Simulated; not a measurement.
# Zr5TiN6: a closer look at a trial structure, part 2 of 4

The task, for Zr5TiN6: see whether it has a gap, which orbitals make up the states near it and how charge is shared, tighten the relaxation, test it by its phonons and repeat the electronic structure at other levels of theory.

DFT PBE, scalar-relativistic, plane waves, PAW.

**4. Relaxing to 0.001 eV/Å, on the response runs' mesh and smearing**

The input, input.yaml:

```yaml
crystal:
  lattice:
    - [3.2194776386, 0.0, 0.0]
    - [0.0, 3.2194776386, 0.0]
    - [0.0, 0.0, 13.6287632107]
  atoms:
    - { symbol: Zr, position: [0.0, 0.0, 0.831473227] }
    - { symbol: Zr, position: [0.5, 0.5, 0.0] }
    - { symbol: Zr, position: [0.0, 0.0, 0.168526773] }
    - { symbol: Zr, position: [0.5, 0.5, 0.3404038161] }
    - { symbol: Zr, position: [0.5, 0.5, 0.6595961839] }
    - { symbol: Ti, position: [0.0, 0.0, 0.5] }
    - { symbol: "N", position: [0.0, 0.0, 0.0] }
    - { symbol: "N", position: [0.5, 0.5, 0.1695675569] }
    - { symbol: "N", position: [0.0, 0.0, 0.3390782285] }
    - { symbol: "N", position: [0.5, 0.5, 0.5] }
    - { symbol: "N", position: [0.0, 0.0, 0.6609217715] }
    - { symbol: "N", position: [0.5, 0.5, 0.8304324431] }
basis:
  ecutwfc: 420
kpoints:
  mp_grid: { grid: [12, 12, 4] }
hamiltonian:
  xc: pbe
scf:
  occupations: { method: fermi_dirac, width: 0.15 }
output:
  forces: true
  stress: true
  eigenvalues: true
relax:
  adjacent_minimum: "off"
  f_tol: 0.001
  max_steps: 60
  cell: { stress_tol: 0.01 }
```

Run with:

```sh
dft run input.yaml --threads 1 --pin off --max-ram 2560MiB --backend cpu --events-out ev --progress --plain --runs-dir out
```

The program printed:

```text
Warning: RAYON_NUM_THREADS=1 ignored (pool sized by the plan → 1); use --threads N
band count auto-derived: 65 (N_el = 102.0; filled up to band 51; 63 by the electrons, moments and atoms)
Engine: dft, aarch64-unknown-linux-gnu
Pseudopotentials: kind: paw
Pseudopotential: Zr, paw, valence charge 12, recommended cutoff 420 eV (normal), Zr.paw
Pseudopotential: Ti, paw, valence charge 12, recommended cutoff 420 eV (normal), Ti.paw
Pseudopotential: N, paw, valence charge 5, recommended cutoff 420 eV (normal), N.paw
Functional definition: PBE
  parameter kappa = 0.804
  parameter beta = 0.06672455060314922
  exchange = pbe_x(kappa = kappa, mu = beta*pi^2/3)
  correlation = pbe_c(beta = beta)
Crystal: 12 atoms, lattice volume = 141.263 Å³
Basis set: ecut = 420 eV, 2757 PW (Γ), exchange–correlation on 48×48×192 points (8 copies of the dense FFT grid, shifted against one another)
Bands: 65, of which v1, the nominal top of the filled ones, is band 51 counted from 1 (50 counted from 0)
Symmetry: 16 space group operations
Space group: P4/mmm (ITA 123), of the structure as read, at distance tolerance 5.2e-5 Å
k-points: 84 of 576
Non-local potential: Zr, projectors of the file, l = 0: 3, l = 1: 2, l = 2: 2, l = 3: 2
Non-local potential: Ti, projectors of the file, l = 0: 3, l = 1: 2, l = 2: 3, l = 3: 1
Non-local potential: N, projectors of the file, l = 0: 2, l = 1: 2, l = 2: 1
PAW form: soft (Blöchl's): semilocal exchange-correlation on the pseudo side does not see the compensation charge
PAW one-centre angular grid: Zr, 590 points (default); XC on 64 Gauss nodes
PAW one-centre angular grid: Ti, 590 points (default); XC on 64 Gauss nodes
PAW one-centre angular grid: N, 110 points (default); XC on 64 Gauss nodes
Initial density: superposition of atomic densities (neutral atoms: chi_scale 0, normalization atom), corrected by the library's trained network
Initial wavefunctions: pseudopotential atomic-orbital guess
Functional: x = pbe(κ = 0.804, μ = 0.2195149727645171), c = pbe(β = 0.06672455060314922)
SCF iter   1: F=—  HF=-25743.473761 eV  |F-HF|=—  |Δ(HF+E_count)|=         —  Δρ=3.01e-3  dr2=1.01e-1  ethr=1.77e-3  ⟨swp⟩=4.3  Hψ=19794  notcnv=0  defer=2
preconditioner: auto → Kerker (q_TF=auto, 2.584 Å⁻¹)  [metal: Δε(μ)=0.012 eV  Ē_g=16.339 eV  σ=0.150 eV  W_gap=0.02  n_scr=38 (ndim 8)  ℏωp=28.6 eV  f_vac=0.000  D(μ)=4.17/eV (n_scr^D=30)]
SCF iter   2: F=—  HF=-25743.468305 eV  |F-HF|=—  |Δ(HF+E_count)|=   5.46e-3  Δρ=1.75e-3  dr2=4.50e-2  ethr=9.86e-5  ⟨swp⟩=1.0  Hψ=6302  notcnv=0
SCF iter   3: F=—  HF=-25743.466854 eV  |F-HF|=—  |Δ(HF+E_count)|=   1.45e-3  Δρ=4.70e-4  dr2=6.84e-4  ethr=4.41e-5  ⟨swp⟩=1.0  Hψ=5460  notcnv=0
SCF iter   4: F=—  HF=-25743.466784 eV  |F-HF|=—  |Δ(HF+E_count)|=   7.08e-5  Δρ=1.18e-4  dr2=2.22e-4  ethr=6.70e-7  ⟨swp⟩=2.0  Hψ=6020  notcnv=0
SCF iter   5: F=—  HF=-25743.466768 eV  |F-HF|=—  |Δ(HF+E_count)|=   1.57e-5  Δρ=4.13e-5  dr2=8.88e-6  ethr=2.18e-7  ⟨swp⟩=1.0  Hψ=5461  notcnv=0
SCF iter   6: F=—  HF=-25743.466869 eV  |F-HF|=—  |Δ(HF+E_count)|=   1.01e-4  Δρ=1.72e-5  dr2=5.11e-7  ethr=8.71e-9  ⟨swp⟩=2.0  Hψ=9295  notcnv=0
SCF iter   7: F=-25743.466869 eV  HF=-25743.466869 eV  |F-HF|=5.18e-9  |Δ(HF+E_count)|=   1.13e-9  Δρ=3.25e-6  dr2=1.54e-8  ethr=9.80e-11  ⟨swp⟩=6.7  Hψ=19930  notcnv=0
SCF 1 converged in 7 iterations: F = -25743.466869 eV  dr2 = 1.54e-8
relax step   1: F+E_penalty+E_count = -25743.46686906 eV  Δ(F+E_penalty+E_count) = +0.000e0 eV  max|allowed force component| = 2.709e-2 eV/Å  Δτ_max = 0.0000 Å  P = +0.263 GPa  Ω = 141.263 Å³  (7 SCF iters, dr2 threshold 1.00e-7 eV, accepted)
Crystal: 12 atoms, lattice volume = 141.503 Å³
Initial density: handed on by an earlier stage of this run
Initial wavefunctions: those handed on with the density
iter 1 solved again at ethr=7.06e-6 eV; its pass at ethr=3.10e-3 eV (dr2=7.20e-3 eV) is discarded
SCF iter   1: F=—  HF=-25743.466678 eV  |F-HF|=—  |Δ(HF+E_count)|=         —  Δρ=6.29e-4  dr2=7.15e-3  ethr=7.06e-6  ⟨swp⟩=1.0  Hψ=19044  notcnv=0
preconditioner: auto → Kerker (q_TF=auto, 2.583 Å⁻¹)  [metal: Δε(μ)=0.026 eV  Ē_g=16.310 eV  σ=0.150 eV  W_gap=0.04  n_scr=38 (ndim 8)  ℏωp=28.6 eV  f_vac=0.000  D(μ)=4.25/eV (n_scr^D=30)]
SCF iter   2: F=—  HF=-25743.466518 eV  |F-HF|=—  |Δ(HF+E_count)|=   1.61e-4  Δρ=3.41e-4  dr2=3.24e-3  ethr=7.01e-6  ⟨swp⟩=1.0  Hψ=5460  notcnv=0
SCF iter   3: F=—  HF=-25743.466394 eV  |F-HF|=—  |Δ(HF+E_count)|=   1.23e-4  Δρ=7.80e-5  dr2=8.94e-5  ethr=3.18e-6  ⟨swp⟩=1.0  Hψ=5460  notcnv=0
SCF iter   4: F=—  HF=-25743.466502 eV  |F-HF|=—  |Δ(HF+E_count)|=   1.08e-4  Δρ=3.05e-5  dr2=3.94e-6  ethr=8.77e-8  ⟨swp⟩=1.4  Hψ=5611  notcnv=0
iter 5 did not close the SCF: its close was put off for the readings that it lacked (scf_convergence_deferred on its scf_iter line)
SCF iter   5: F=-25743.466502 eV  HF=-25743.466502 eV  |F-HF|=5.40e-8  |Δ(HF+E_count)|=   3.70e-7  Δρ=7.05e-6  dr2=9.73e-8  ethr=3.86e-9  ⟨swp⟩=2.1  Hψ=6541  notcnv=0
SCF iter   6: F=-25743.466502 eV  HF=-25743.466502 eV  |F-HF|=7.93e-9  |Δ(HF+E_count)|=   6.44e-9  Δρ=1.80e-6  dr2=1.05e-8  ethr=9.54e-11  ⟨swp⟩=3.7  Hψ=18758  notcnv=0
SCF 2 converged in 6 iterations: F = -25743.466502 eV  dr2 = 1.05e-8
relax step   2: F+E_penalty+E_count = -25743.46650204 eV  Δ(F+E_penalty+E_count) = +3.670e-4 eV  max|allowed force component| = 7.881e-3 eV/Å  Δτ_max = 0.0025 Å  P = -0.169 GPa  Ω = 141.503 Å³  energy of the carried Pulay correction = -5.726e-4 eV  (6 SCF iters, dr2 threshold 2.43e-7 eV, accepted)
Crystal: 12 atoms, lattice volume = 141.421 Å³
iter 1 solved again at ethr=2.41e-7 eV; its pass at ethr=3.10e-3 eV (dr2=2.46e-4 eV) is discarded
SCF iter   1: F=—  HF=-25743.466673 eV  |F-HF|=—  |Δ(HF+E_count)|=         —  Δρ=2.16e-4  dr2=2.42e-4  ethr=2.41e-7  ⟨swp⟩=1.0  Hψ=19028  notcnv=0
preconditioner: auto → Kerker (q_TF=auto, 2.584 Å⁻¹)  [metal: Δε(μ)=0.023 eV  Ē_g=16.316 eV  σ=0.150 eV  W_gap=0.04  n_scr=38 (ndim 8)  ℏωp=28.6 eV  f_vac=0.000  D(μ)=4.23/eV (n_scr^D=30)]
SCF iter   2: F=—  HF=-25743.466661 eV  |F-HF|=—  |Δ(HF+E_count)|=   1.12e-5  Δρ=1.11e-4  dr2=8.58e-5  ethr=2.38e-7  ⟨swp⟩=1.0  Hψ=5460  notcnv=0
SCF iter   3: F=—  HF=-25743.466765 eV  |F-HF|=—  |Δ(HF+E_count)|=   1.04e-4  Δρ=1.99e-5  dr2=2.29e-6  ethr=8.41e-8  ⟨swp⟩=1.6  Hψ=5831  notcnv=0
SCF iter   4: F=—  HF=-25743.466765 eV  |F-HF|=—  |Δ(HF+E_count)|=   2.98e-7  Δρ=7.35e-6  dr2=2.60e-7  ethr=2.25e-9  ⟨swp⟩=2.0  Hψ=6916  notcnv=0
iter 5 did not close the SCF: its close was put off for the readings that it lacked (scf_convergence_deferred on its scf_iter line)
SCF iter   5: F=-25743.466765 eV  HF=-25743.466765 eV  |F-HF|=6.21e-9  |Δ(HF+E_count)|=   4.79e-8  Δρ=2.13e-6  dr2=9.98e-9  ethr=2.55e-10  ⟨swp⟩=2.0  Hψ=7123  notcnv=0
SCF iter   6: F=-25743.466765 eV  HF=-25743.466765 eV  |F-HF|=5.57e-10  |Δ(HF+E_count)|=   1.75e-9  Δρ=6.01e-7  dr2=8.03e-10  ethr=9.79e-12  ⟨swp⟩=2.2  Hψ=15963  notcnv=0
SCF 3 converged in 6 iterations: F = -25743.466765 eV  dr2 = 8.03e-10
relax step   3: F+E_penalty+E_count = -25743.46676466 eV  Δ(F+E_penalty+E_count) = -2.626e-4 eV  max|allowed force component| = 4.008e-3 eV/Å  Δτ_max = 0.0005 Å  P = -0.024 GPa  Ω = 141.421 Å³  energy of the carried Pulay correction = -3.757e-4 eV  (6 SCF iters, dr2 threshold 1.04e-7 eV, accepted)
Crystal: 12 atoms, lattice volume = 141.404 Å³
iter 1 solved again at ethr=9.07e-8 eV; its pass at ethr=3.10e-3 eV (dr2=9.25e-5 eV) is discarded
SCF iter   1: F=—  HF=-25743.466704 eV  |F-HF|=—  |Δ(HF+E_count)|=         —  Δρ=1.06e-4  dr2=9.05e-5  ethr=9.07e-8  ⟨swp⟩=1.1  Hψ=19013  notcnv=0
preconditioner: auto → Kerker (q_TF=auto, 2.584 Å⁻¹)  [metal: Δε(μ)=0.026 eV  Ē_g=16.316 eV  σ=0.150 eV  W_gap=0.04  n_scr=38 (ndim 8)  ℏωp=28.6 eV  f_vac=0.000  D(μ)=4.23/eV (n_scr^D=30)]
SCF iter   2: F=—  HF=-25743.466817 eV  |F-HF|=—  |Δ(HF+E_count)|=   1.12e-4  Δρ=6.02e-5  dr2=4.24e-5  ethr=8.87e-8  ⟨swp⟩=1.0  Hψ=5461  notcnv=0
SCF iter   3: F=—  HF=-25743.466807 eV  |F-HF|=—  |Δ(HF+E_count)|=   9.43e-6  Δρ=1.44e-5  dr2=1.63e-6  ethr=4.16e-8  ⟨swp⟩=1.6  Hψ=5765  notcnv=0
SCF iter   4: F=—  HF=-25743.466810 eV  |F-HF|=—  |Δ(HF+E_count)|=   2.83e-6  Δρ=4.44e-6  dr2=9.26e-8  ethr=1.60e-9  ⟨swp⟩=1.9  Hψ=5886  notcnv=0
iter 5 did not close the SCF: its close was put off for the readings that it lacked (scf_convergence_deferred on its scf_iter line)
SCF iter   5: F=-25743.466810 eV  HF=-25743.466810 eV  |F-HF|=1.32e-9  |Δ(HF+E_count)|=   6.99e-9  Δρ=1.45e-6  dr2=2.78e-9  ethr=9.08e-11  ⟨swp⟩=2.0  Hψ=7245  notcnv=0
SCF iter   6: F=-25743.466810 eV  HF=-25743.466810 eV  |F-HF|=6.55e-11  |Δ(HF+E_count)|=  4.73e-11  Δρ=3.64e-7  dr2=1.67e-10  ethr=2.72e-12  ⟨swp⟩=2.3  Hψ=17278  notcnv=0
SCF 4 converged in 6 iterations: F = -25743.466810 eV  dr2 = 1.67e-10
relax step   4: F+E_penalty+E_count = -25743.46681002 eV  Δ(F+E_penalty+E_count) = -4.536e-5 eV  max|allowed force component| = 8.179e-4 eV/Å  Δτ_max = 0.0005 Å  P = +0.003 GPa  Ω = 141.404 Å³  energy of the carried Pulay correction = -3.372e-4 eV  (6 SCF iters, dr2 threshold 4.59e-9 eV, accepted)
Initial wavefunctions: pseudopotential atomic-orbital guess (no wavefunctions were taken with the density)
iter 1 solved again at ethr=1.33e-7 eV; its pass at ethr=3.10e-3 eV (dr2=1.35e-4 eV) is discarded
SCF iter   1: F=—  HF=-25743.467035 eV  |F-HF|=—  |Δ(HF+E_count)|=         —  Δρ=8.91e-6  dr2=4.32e-8  ethr=1.33e-7  ⟨swp⟩=3.4  Hψ=34688  notcnv=0
eigensolver tolerance schedule: the retry pair's looser diagonalisation over-reported the residual by 3132.95 of it (diagonalisation noise at 0.15 of the residual, at the tolerance the schedule requests for it); recorded, not acted on — ethr = c·dr2/N_el stays at c = 1.0e-1
preconditioner: auto → Kerker (q_TF=auto, 2.584 Å⁻¹)  [metal: Δε(μ)=0.025 eV  Ē_g=16.316 eV  σ=0.150 eV  W_gap=0.04  n_scr=38 (ndim 8)  ℏωp=28.6 eV  f_vac=0.000  D(μ)=4.23/eV (n_scr^D=30)]
SCF iter   2: F=—  HF=-25743.467151 eV  |F-HF|=—  |Δ(HF+E_count)|=   1.17e-4  Δρ=4.09e-6  dr2=7.06e-9  ethr=4.24e-11  ⟨swp⟩=3.6  Hψ=13407  notcnv=0
SCF iter   3: F=—  HF=-25743.467151 eV  |F-HF|=—  |Δ(HF+E_count)|=   4.89e-9  Δρ=2.68e-6  dr2=3.00e-9  ethr=6.92e-12  ⟨swp⟩=1.1  Hψ=5618  notcnv=0
SCF iter   4: F=—  HF=-25743.467151 eV  |F-HF|=—  |Δ(HF+E_count)|=   3.87e-9  Δρ=4.09e-7  dr2=1.43e-10  ethr=2.94e-12  ⟨swp⟩=2.6  Hψ=9053  notcnv=0
SCF iter   5: F=—  HF=-25743.467151 eV  |F-HF|=—  |Δ(HF+E_count)|=  6.91e-11  Δρ=1.39e-7  dr2=1.98e-11  ethr=1.00e-12  ⟨swp⟩=1.0  Hψ=5460  notcnv=0
iter 6 did not close the SCF: its close was put off for the readings that it lacked (scf_convergence_deferred on its scf_iter line)
SCF iter   6: F=-25743.467151 eV  HF=-25743.467151 eV  |F-HF|=3.64e-12  |Δ(HF+E_count)|=  1.82e-11  Δρ=5.42e-8  dr2=3.14e-12  ethr=1.00e-12  ⟨swp⟩=1.0  Hψ=5460  notcnv=0
iter 7 did not close the SCF: its close was put off for the readings that it lacked (scf_convergence_deferred on its scf_iter line)
SCF iter   7: F=-25743.467151 eV  HF=-25743.467151 eV  |F-HF|=0.00e0  |Δ(HF+E_count)|=    0.00e0  Δρ=2.80e-8  dr2=8.02e-13  ethr=1.00e-12  ⟨swp⟩=1.0  Hψ=5460  notcnv=0
iter 8 did not close the SCF: its close was put off for the readings that it lacked (scf_convergence_deferred on its scf_iter line)
SCF iter   8: F=-25743.467151 eV  HF=-25743.467151 eV  |F-HF|=0.00e0  |Δ(HF+E_count)|=    0.00e0  Δρ=1.43e-8  dr2=2.28e-13  ethr=1.00e-12  ⟨swp⟩=1.0  Hψ=5460  notcnv=0
iter 9 did not close the SCF: its close was put off for the readings that it lacked (scf_convergence_deferred on its scf_iter line)
SCF iter   9: F=-25743.467151 eV  HF=-25743.467151 eV  |F-HF|=3.64e-12  |Δ(HF+E_count)|=    0.00e0  Δρ=2.07e-9  dr2=4.00e-15  ethr=1.00e-12  ⟨swp⟩=1.0  Hψ=5460  notcnv=0
SCF iter  10: F=-25743.467151 eV  HF=-25743.467151 eV  |F-HF|=7.28e-12  |Δ(HF+E_count)|=    0.00e0  Δρ=2.83e-10  dr2=1.50e-16  ethr=1.00e-12  ⟨swp⟩=2.4  Hψ=15140  notcnv=0
SCF 5 converged in 10 iterations: F = -25743.467151 eV  dr2 = 1.50e-16
relax step   5: F+E_penalty+E_count = -25743.46715144 eV  Δ(F+E_penalty+E_count) = -3.414e-4 eV  max|allowed force component| = 8.140e-4 eV/Å  Δτ_max = 0.0000 Å  P = +0.006 GPa  Ω = 141.404 Å³  stress off target by 7.83e-3 GPa  SCF on the basis re-selected at this cell (its energy is not comparable with the rows above)  (10 SCF iters)
basis re-selected at this cell: Δ(F+E_penalty+E_count) = -3.414e-4 eV, ΔP = +0.004 GPa vs the last step (what re-selecting the basis moved, of the pressure what is left beyond the Pulay correction that the steps carried, after the strain that the cell walked since its last selection, with what the two solves' SCF thresholds leave and, on support functions, any second-order correction that the steps lacked; it is no measure of the basis error at this ecutwfc). This SCF's stress stands 7.83e-3 GPa from its target on what of the cell is left free (relax.cell.stress_tol is 1.00e-2 GPa) and its largest allowed force component is 8.14e-4 eV/Å (relax.f_tol is 1.00e-3 eV/Å): within both
SCF converged after 10 iterations
Free energy (F): -25743.467151 eV
Harris-Foulkes:  -25743.467151 eV  (|F-HF|=7.28e-12)
Internal energy: -25743.148302 eV  (E = F + TS)
E sigma→0 (E₀):  -25743.307727 eV
Entropy (-TS):   -0.318849 eV (-26.571 meV/atom)
Fermi energy:    17.331938 eV
--- Per-component energies (eV) ---
  E_band       = -243.260361
  E_kinetic    = 2741.383187
  E_local      = -4023.863583  (includes V_loc(G=0)·N_el)
  E_nonlocal   = 667.723864
  E_hartree    = 1302.670135
  E_xc         = -1280.227344
  E_vxc        = -1553.899104  (∫ρ·V_xc dr)
  E_paw        = -16576.025298  (= ΣΔE_a)
  E_vpaw       = -679.945793  (= ΣTr[D̂ρ^β])
  E_aug_tail   = 0.000797  (compensation charges beyond the density's cutoff)
  E_ewald      = -8574.810060
  E_smearing   = -0.318849  (= −TS)
  E_closure    = 0.000000  (closes the sum)
  Σ components = -25743.467151   (vs F -25743.467151, Δ=0.00e0)
--- Forces (eV/Å), atoms counted from 1 ---
  atom   1  Zr     0.00000000     0.00000000    -0.00031406
  atom   2  Zr     0.00000000     0.00000000     0.00000000
  atom   3  Zr    -0.00000000     0.00000000     0.00031406
  atom   4  Zr    -0.00000000     0.00000000     0.00035091
  atom   5  Zr     0.00000000     0.00000000    -0.00035091
  atom   6  Ti     0.00000000     0.00000000     0.00000000
  atom   7  N      0.00000000    -0.00000000     0.00000000
  atom   8  N      0.00000000     0.00000000    -0.00081400
  atom   9  N     -0.00000000     0.00000000     0.00036453
  atom  10  N      0.00000000     0.00000000     0.00000000
  atom  11  N      0.00000000     0.00000000    -0.00036453
  atom  12  N     -0.00000000     0.00000000     0.00081400
  max |Σ_I F_I| component: 1.01e-27 eV/Å
--- Stress (GPa, compression-positive) ---
        0.005701       0.000000      -0.000000
        0.000000       0.005701      -0.000000
       -0.000000      -0.000000       0.007835
  P = ⅓ Tr σ = 0.0064 GPa (0.064 kbar)
--- Band table (eV; the first three rows and the last of 84) ---
  k-point 0: bands = ["-40.5495", "-32.2187", "-32.1780", "-32.0944", "-32.0587", "-32.0438", "-16.7938", "-16.7735", "-16.7735", "-10.7364", "-10.5996", "-10.3243", "-10.1673", "-10.1673", "-10.1553", "-10.0891", "-10.0891", "-9.9792", "-9.9792", "-9.9254", "-9.9124", "-9.9124", "-9.8622", "-9.8622", "1.0312", "1.5657", "1.6131", "1.6357", "1.8603", "2.1415", "11.5427", "11.5807", "12.1108", "12.2929", "12.6547", "13.9326", "13.9326", "13.9518", "14.0693", "14.0693", "14.1047", "14.1047", "14.1990", "14.1990", "14.2254", "14.2254", "14.4884", "14.6326", "14.7885", "14.7885", "14.7915", "15.8672", "16.0560", "16.9125", "16.9125", "16.9513", "17.9692", "18.3223", "18.3223", "18.4609", "18.9632", "18.9632", "19.1549", "19.4467", "19.8553"]
  k-point 1: bands = ["-40.5495", "-32.2187", "-32.1780", "-32.0943", "-32.0587", "-32.0438", "-16.7938", "-16.7735", "-16.7735", "-10.7404", "-10.5871", "-10.3486", "-10.1674", "-10.1674", "-10.1325", "-10.0890", "-10.0890", "-9.9793", "-9.9793", "-9.9324", "-9.9122", "-9.9122", "-9.8622", "-9.8622", "1.0769", "1.3906", "1.6429", "1.7586", "1.8332", "2.1469", "11.3753", "11.6767", "11.8936", "12.5312", "12.9247", "13.9238", "13.9238", "13.9772", "14.0435", "14.0435", "14.0984", "14.0984", "14.1896", "14.1896", "14.3276", "14.3324", "14.3324", "14.4579", "14.7096", "14.7096", "14.8576", "15.5704", "16.3317", "16.8819", "17.0558", "17.0558", "17.9693", "17.9878", "17.9878", "18.6479", "19.1421", "19.2534", "19.2534", "19.4835", "19.8609"]
  k-point 2: bands = ["-40.5495", "-32.2187", "-32.1780", "-32.0943", "-32.0587", "-32.0438", "-16.7938", "-16.7735", "-16.7735", "-10.7441", "-10.5737", "-10.3711", "-10.1674", "-10.1674", "-10.1119", "-10.0889", "-10.0889", "-9.9795", "-9.9795", "-9.9404", "-9.9121", "-9.9121", "-9.8623", "-9.8623", "1.1948", "1.2165", "1.6657", "1.7918", "1.8314", "2.1505", "11.3755", "11.4360", "12.2164", "12.2854", "13.6911", "13.7531", "13.9166", "13.9166", "14.0142", "14.0142", "14.0149", "14.1301", "14.1301", "14.1647", "14.1647", "14.2265", "14.4901", "14.4901", "14.5604", "14.5604", "15.1307", "15.2652", "16.5577", "16.7505", "17.3164", "17.3164", "17.6182", "17.6182", "17.9695", "18.8198", "19.1310", "19.4805", "19.4805", "19.5253", "19.8427"]
  k-point 83: bands = ["-40.5241", "-32.0579", "-32.0576", "-32.0180", "-31.9757", "-31.9750", "-16.9036", "-16.9036", "-16.7609", "-10.7484", "-10.7484", "-10.6277", "-10.6277", "-10.4742", "-10.4742", "-10.3575", "-10.3575", "-10.2779", "-10.2656", "-10.2656", "-10.2471", "-10.2409", "-10.2015", "-10.1713", "1.6592", "1.7173", "1.7514", "1.8991", "2.0759", "2.5925", "11.9128", "11.9128", "11.9667", "11.9736", "12.6952", "12.6952", "12.7328", "12.7328", "12.7997", "12.7997", "13.2036", "13.2036", "13.3806", "13.4447", "13.4447", "13.4661", "13.5440", "13.7534", "15.3006", "15.3006", "15.3163", "15.3163", "18.1709", "18.1709", "18.6068", "18.6068", "19.0691", "19.2224", "19.5982", "20.5309", "20.5309", "21.2994", "21.4019", "21.4019", "21.4496"]
--- Relaxed structure (4 steps of the walk, 4 accepted, 1 SCFs on fresh bases) ---
  F+E_penalty+E_count = -25743.46715144 eV   max|allowed force component| = 8.140e-4 eV/Å   (the final SCF, on the basis selected at the relaxed cell)
  cell:  # Å, volume = 141.4044 Å³
    - [3.2209834665732764, -7.906041639212348e-36, 0.0]
    - [-7.906041639212348e-36, 3.2209834665732764, 0.0]
    - [0.0, 0.0, 13.629688966535058]
  atoms:
    - { symbol: Zr, position: [2.355333219271108e-35, 2.774604606823157e-36, 0.8312154381754838] }
    - { symbol: Zr, position: [0.5, 0.5, -2.6517499686112207e-21] }
    - { symbol: Zr, position: [2.5422744486199556e-35, 1.3734581856782251e-36, 0.16878456182451634] }
    - { symbol: Zr, position: [0.5, 0.5, 0.34041759936211996] }
    - { symbol: Zr, position: [0.5, 0.5, 0.6595824006378803] }
    - { symbol: Ti, position: [2.981581773594893e-36, -9.651327791252388e-37, 0.5000000000000001] }
    - { symbol: N, position: [-2.8167454926708384e-37, -2.8336322736422927e-36, -2.6517499686112207e-21] }
    - { symbol: N, position: [0.5, 0.5, 0.1694797793234141] }
    - { symbol: N, position: [7.586401564741713e-35, 1.025590497666281e-35, 0.33926706091548614] }
    - { symbol: N, position: [0.5, 0.5, 0.5000000000000001] }
    - { symbol: N, position: [1.0984774955349605e-36, 1.025590497666281e-35, 0.6607329390845141] }
    - { symbol: N, position: [0.5, 0.5, 0.830520220676586] }
```

Wall time 4.2 min (1 thread of Arm Neoverse V2, shared host); peak memory 0.8 GiB.

The steps of the relaxation:

```
step  energy from step 1 (eV/cell)  largest force component (eV/Å)  pressure (GPa)  volume (Å³)
   1                        0.0000                          0.0271            0.26       141.26
   2                        0.0004                          0.0079           -0.17       141.50
   3                        0.0001                          0.0040           -0.02       141.42
   4                        0.0001                          0.0008            0.00       141.40
   5                       -0.0003                          0.0008            0.01       141.40
```

Step 1 is the start. Step 5 repeats the geometry before it on a plane-wave basis chosen anew for that cell, so its energy need not be comparable with the rows above.

|  | before | after | change |
| --- | --- | --- | --- |
| a (Å) | 3.219 | 3.221 | 0.0 % |
| b (Å) | 3.219 | 3.221 | 0.0 % |
| c (Å) | 13.629 | 13.630 | 0.0 % |
| volume (Å³/atom) | 11.77 | 11.78 | +0.1 % |
| shortest distance (Å) | 2.175 | 2.175 | 0.0 % |
| space group (0.01 Å) | P4/mmm | P4/mmm | same |

The run keeps the 16 symmetry operations of the start, so it could not have lowered the symmetry.

(Continued in part 3 of 4.)
